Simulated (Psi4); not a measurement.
# PBE0/def2-SVP (core potential, sweep point 5) run of C2H5I (iodoethane), part 2 of 2

Psi4 1.11.

**3. The doublet cation**

Contents of input.inp:

```
memory 1.6 GB

molecule {
  1 2
  C     -0.94522211     1.10016076    -0.56657769
  C      0.47743931    -1.19793518     0.32886904
  I      3.99765892    -0.21911374     2.10173450
  H     -2.71886236     0.50710801    -1.45321829
  H      0.14082239     2.16643872    -1.95701927
  H     -1.40187443     2.36272457     0.99775650
  H      0.99941946    -2.45823133    -1.20899008
  H     -0.54938118    -2.26115179     1.75748309
  units bohr
  symmetry c1
}

set basis def2-SVP
set reference uks
set puream true
set scf_type pk
set dft_radial_points 75
set dft_spherical_points 302
set maxiter 100

energy('pbe0')
```

Command:

```bash
$ psi4 input.inp input.out -n 1
```

input.out:

```text
Psi4 1.11 release

   => Loading Basis Set <=

    Name: DEF2-SVP
    Role: ORBITAL
    Keyword: BASIS

    !!!  WARNING: ECP capability is in beta. Please check occupations closely.  !!!

         ---------------------------------------------------------
                                   SCF
                              UKS Reference
                        1 Threads,   1525 MiB Core
         ---------------------------------------------------------

  ==> Geometry <==

    Molecular point group: c1
    Full point group: C1

    Geometry (in Bohr), charge = 1, multiplicity = 2:

       Center              X                  Y                   Z               Mass
    ------------   -----------------  -----------------  -----------------  -----------------
         C           -4.139645685911     1.283947970252    -2.246598121215    12.000000000000
         C           -2.716984265911    -1.014147969748    -1.351151391215    12.000000000000
         I            0.803235344089    -0.035326529748     0.421714068785   126.904471900000
         H           -5.913285935911     0.690895220252    -3.133238721215     1.007825032230
         H           -3.053601185911     2.350225930252    -3.637039701215     1.007825032230
         H           -4.596298005911     2.546511780252    -0.682263931215     1.007825032230
         H           -2.195004115911    -2.274444119748    -2.889010511215     1.007825032230
         H           -3.743804755911    -2.077364579748     0.077462658785     1.007825032230

  Running in c1 symmetry.

  Rotational constants: A =      0.98884  B =      0.09983  C =      0.09387 [cm^-1]
  Rotational constants: A =  29644.75953  B =   2992.94777  C =   2814.12634 [MHz]
  Nuclear repulsion =  121.359122360299111

  Charge       = 1
  Multiplicity = 2
  Electrons    = 41
  Nalpha       = 21
  Nbeta        = 20

  ==> Algorithm <==

  SCF Algorithm Type is PK.
  DIIS enabled.
  MOM disabled.
  Fractional occupation disabled.
  Guess Type is SAD.
  Energy threshold   = 1.00e-06
  Density threshold  = 1.00e-06
  Integral threshold = 1.00e-12

  ==> Primary Basis <==

  Basis Set: DEF2-SVP
    Blend: DEF2-SVP
    Number of shells: 37
    Number of basis functions: 79
    Number of Cartesian functions: 83
    Spherical Harmonics?: true
    Max angular momentum: 2

  Core potential: DEF2-SVP
    Number of shells: 4
    Number of ECP primitives: 29
    Number of ECP core electrons: 28
    Max angular momentum: 3

  ==> DFT Potential <==

   => LibXC <=

    Version 7.1.2

   => Composite Functional: PBE0 <=

    PBE0 Hyb-GGA Exchange-Correlation Functional

    Deriv               =              1
    GGA                 =           TRUE
    Meta                =          FALSE

    Exchange Hybrid     =           TRUE
    MP2 Hybrid          =          FALSE

   => Exchange Functionals <=

    0.7500   Perdew, Burke & Ernzerhof

   => Exact (HF) Exchange <=

    0.2500               HF

   => Correlation Functionals <=

    1.0000   Perdew, Burke & Ernzerhof

   => LibXC Density Thresholds  <==

    XC_HYB_GGA_XC_PBEH:  1.00E-15

   => Molecular Quadrature <=

    Radial Scheme          =       TREUTLER
    Pruning Scheme         =           NONE
    Nuclear Scheme         =       TREUTLER

    Blocking Scheme        =         OCTREE
    BS radius alpha        =              1
    Pruning alpha          =              1
    Radial Points          =             75
    Spherical Points       =            302
    Total Points           =         170797
    Total Blocks           =           1332
    Max Points             =            256
    Max Functions          =             79
    Weights Tolerance      =       1.00E-15

  ==> Integral Setup <==

  Using in-core PK algorithm.
   Calculation information:
      Number of atoms:                   8
      Number of AO shells:              37
      Number of primitives:             72
      Number of atomic orbitals:        83
      Number of basis functions:        79

      Integral cutoff                 1.00e-12
      Number of threads:                 1

  Performing in-core PK
  Using 9988760 doubles for integral storage.
  We computed 241182 shell quartets total.
  Whereas there are 247456 unique shell quartets.

  ==> DiskJK: Disk-Based J/K Matrices <==

    J tasked:                  Yes
    K tasked:                  Yes
    wK tasked:                  No
    Memory [MiB]:              794
    Schwarz Cutoff:          1E-12

  Cached 100.0% of DFT collocation blocks in 0.342 [GiB].

  Minimum eigenvalue in the overlap matrix is 4.0698638432E-03.
  Reciprocal condition number of the overlap matrix is 7.0751686453E-04.
    Using symmetric orthogonalization.

  ==> Pre-Iterations <==

  SCF Guess: Superposition of Atomic Densities via on-the-fly atomic UHF (no occupation information).

   -------------------------
    Irrep   Nso     Nmo
   -------------------------
     A         79      79
   -------------------------
    Total      79      79
   -------------------------

  ==> Iterations <==

                        Total Energy        Delta E     RMS |[F,P]|

   @UKS iter SAD:  -373.61410266395887   -3.73614e+02   0.00000e+00
   @UKS iter   1:  -376.23111822311694   -2.61702e+00   7.62255e-03 ADIIS/DIIS
   @UKS iter   2:  -375.92427180479007    3.06846e-01   1.09212e-02 ADIIS/DIIS
   @UKS iter   3:  -376.40329065121625   -4.79019e-01   2.41879e-03 ADIIS/DIIS
   @UKS iter   4:  -376.42602335410146   -2.27327e-02   5.34702e-04 ADIIS/DIIS
   @UKS iter   5:  -376.42681627288482   -7.92919e-04   2.97167e-04 ADIIS/DIIS
   @UKS iter   6:  -376.42712605237978   -3.09779e-04   4.72135e-05 DIIS
   @UKS iter   7:  -376.42714230716388   -1.62548e-05   1.19110e-05 DIIS
   @UKS iter   8:  -376.42714473646328   -2.42930e-06   5.54151e-06 DIIS
   @UKS iter   9:  -376.42714544558442   -7.09121e-07   2.59789e-06 DIIS
   @UKS iter  10:  -376.42714600009379   -5.54509e-07   2.09890e-06 DIIS
   @UKS iter  11:  -376.42714647827592   -4.78182e-07   2.02419e-06 DIIS
   @UKS iter  12:  -376.42714702207019   -5.43794e-07   1.99738e-06 DIIS
   @UKS iter  13:  -376.42714801852463   -9.96454e-07   1.96135e-06 DIIS
   @UKS iter  14:  -376.42715276987167   -4.75135e-06   1.85923e-06 DIIS
   @UKS iter  15:  -376.42715758982530   -4.81995e-06   1.94110e-06 DIIS
   @UKS iter  16:  -376.42715719089665    3.98929e-07   1.93400e-06 DIIS
   @UKS iter  17:  -376.42715618941315    1.00148e-06   1.73202e-06 DIIS
   @UKS iter  18:  -376.42716373271270   -7.54330e-06   5.15507e-06 DIIS
   @UKS iter  19:  -376.42716735323040   -3.62052e-06   1.15798e-05 DIIS
   @UKS iter  20:  -376.42716844816948   -1.09494e-06   1.38564e-05 DIIS
   @UKS iter  21:  -376.42716936582013   -9.17651e-07   9.71173e-06 DIIS
   @UKS iter  22:  -376.42717087061902   -1.50480e-06   1.21144e-05 DIIS
   @UKS iter  23:  -376.42717140513423   -5.34515e-07   7.64556e-06 DIIS
   @UKS iter  24:  -376.42717190207850   -4.96944e-07   2.37792e-06 DIIS
   @UKS iter  25:  -376.42717201696087   -1.14882e-07   2.31218e-06 DIIS
   @UKS iter  26:  -376.42717203939338   -2.24325e-08   5.18712e-07 DIIS
  Energy and wave function converged.

  ==> Post-Iterations <==

   Electrons on quadrature grid:
      Nalpha   =   20.9999693844 ; deviation = -3.062e-05
      Nbeta    =   19.9999691594 ; deviation = -3.084e-05
      Ntotal   =   40.9999385437 ; deviation = -6.146e-05

   @Spin Contamination Metric:   2.853969017E-03
   @S^2 Expected:                7.500000000E-01
   @S^2 Observed:                7.528539690E-01
   @S   Expected:                5.000000000E-01
   @S   Observed:                5.000000000E-01

    Orbital Energies [Eh]
    ---------------------

    Alpha Occupied:

       1A    -10.508611     2A    -10.420316     3A     -7.196946
       4A     -5.215952     5A     -5.205663     6A     -5.191764
       7A     -2.244030     8A     -2.242702     9A     -2.230875
      10A     -2.223148    11A     -2.221132    12A     -1.048371
      13A     -0.957823    14A     -0.835253    15A     -0.698641
      16A     -0.659459    17A     -0.620426    18A     -0.584737
      19A     -0.565597    20A     -0.560510    21A     -0.531204

    Alpha Virtual:

      22A     -0.259836    23A     -0.100721    24A     -0.062583
      25A     -0.049577    26A     -0.018936    27A     -0.014368
      28A      0.004383    29A      0.060587    30A      0.096082
      31A      0.120353    32A      0.140740    33A      0.148441
      34A      0.162328    35A      0.167353    36A      0.193862
      37A      0.270488    38A      0.293936    39A      0.308424
      40A      0.401913    41A      0.452431    42A      0.470210
      43A      0.483335    44A      0.497131    45A      0.502179
      46A      0.524598    47A      0.530928    48A      0.551203
      49A      0.680522    50A      0.797767    51A      0.957707
      52A      0.980842    53A      1.156895    54A      1.320434
      55A      1.367861    56A      1.500420    57A      1.542917
      58A      1.563801    59A      1.612992    60A      1.626070
      61A      1.660057    62A      1.664313    63A      1.751555
      64A      1.857002    65A      1.969551    66A      2.054651
      67A      2.164353    68A      2.258396    69A      2.315829
      70A      2.376997    71A      2.556113    72A      2.655279
      73A      2.769835    74A      2.799742    75A      2.826365
      76A     18.303603    77A     18.336102    78A     18.620864
      79A     55.584713

    Beta Occupied:

       1A    -10.508696     2A    -10.420365     3A     -7.192452
       4A     -5.205860     5A     -5.203874     6A     -5.190184
       7A     -2.235937     8A     -2.235501     9A     -2.223908
      10A     -2.221839    11A     -2.218650    12A     -1.032483
      13A     -0.936520    14A     -0.830157    15A     -0.688941
      16A     -0.655167    17A     -0.618345    18A     -0.568513
      19A     -0.560950    20A     -0.518238

    Beta Virtual:

      21A     -0.437573    22A     -0.251593    23A     -0.098771
      24A     -0.059643    25A     -0.048822    26A     -0.014382
      27A     -0.013667    28A      0.007248    29A      0.075402
      30A      0.127829    31A      0.134251    32A      0.156405
      33A      0.184677    34A      0.186672    35A      0.199757
      36A      0.199775    37A      0.278143    38A      0.297213
      39A      0.310572    40A      0.405687    41A      0.455346
      42A      0.473004    43A      0.487480    44A      0.499832
      45A      0.510730    46A      0.524793    47A      0.532724
      48A      0.551983    49A      0.686387    50A      0.799329
      51A      0.958531    52A      0.984597    53A      1.158881
      54A      1.321305    55A      1.367846    56A      1.504599
      57A      1.543263    58A      1.564629    59A      1.613461
      60A      1.628010    61A      1.661154    62A      1.665971
      63A      1.753140    64A      1.857669    65A      1.969908
      66A      2.055074    67A      2.165273    68A      2.258740
      69A      2.316756    70A      2.377510    71A      2.557242
      72A      2.656040    73A      2.771404    74A      2.799920
      75A      2.827564    76A     18.320191    77A     18.338801
      78A     18.623959    79A     55.588050

    Final Occupation by Irrep:
              A
    DOCC [    20 ]
    SOCC [     1 ]
    NA   [    21 ]
    NB   [    20 ]

  @UKS Final Energy:  -376.42717203939338

   => Energetics <=

    Nuclear Repulsion Energy =            121.3591223602991107
    One-Electron Energy =                -853.8483918385649076
    Two-Electron Energy =                 382.3602516756238288
    DFT Exchange-Correlation Energy =     -26.2981542367514152
    Empirical Dispersion Energy =           0.0000000000000000
    VV10 Nonlocal Energy =                  0.0000000000000000
    Total Energy =                       -376.4271720393933833

  UHF NO Occupations:
  HONO-2 :   19  A 1.9995615
  HONO-1 :   20  A 1.9991108
  HONO-0 :   21  A 1.0000000
  LUNO+0 :   22  A 0.0008892
  LUNO+1 :   23  A 0.0004385
  LUNO+2 :   24  A 0.0000527
  LUNO+3 :   25  A 0.0000167

Computation Completed

Properties will be evaluated at   0.000000,   0.000000,   0.000000 [a0]

Properties computed using the SCF density matrix

 Multipole Moments:

 ------------------------------------------------------------------------------------
     Multipole            Electronic (a.u.)      Nuclear  (a.u.)        Total (a.u.)
 ------------------------------------------------------------------------------------

 L = 1.  Multiply by 2.5417464519 to convert [e a0] to [Debye]
 Dipole X            :         39.6754681          -40.5608901           -0.8854220
 Dipole Y            :         -2.1739333            1.9714610           -0.2024723
 Dipole Z            :         20.8589297          -21.3077356           -0.4488059
 Magnitude           :                                                    1.0131110

 ------------------------------------------------------------------------------------

	total time  =         19 seconds =       0.32 minutes

    Psi4 run time: 0:00:19.38
```

Run time: 21 s. Hardware: 1 thread of Intel Xeon at 2.70GHz, shared host; peak memory 0.63 GiB.

**4. Outcome**

What follows sums up all 2 parts.

Level: PBE0/def2-SVP (core potential, sweep point 5).

| quantity | value |
| --- | --- |
| singlet C2H5I: total energy | -376.77789 Eh |
| singlet C2H5I: dipole moment | 1.94 D |
| singlet C2H5I: HOMO energy | -7.11 eV |
| singlet C2H5I: LUMO energy | -0.52 eV |
| singlet C2H5I: HOMO–LUMO gap | 6.59 eV |
| doublet cation: total energy | -376.42717 Eh |
| doublet cation: HOMO energy (highest over α and β) | -14.10 eV |
| doublet cation: LUMO energy (lowest over α and β) | -11.91 eV |
| doublet cation: ⟨S²⟩ | 0.753 |
| vertical ionisation energy (to the doublet cation) | 9.544 eV |

In words: The vertical ionisation energy comes to 9.54 eV (220 kcal/mol). −ε(HOMO) before ionisation, 7.11 eV, is 2.43 eV below this ionisation energy.
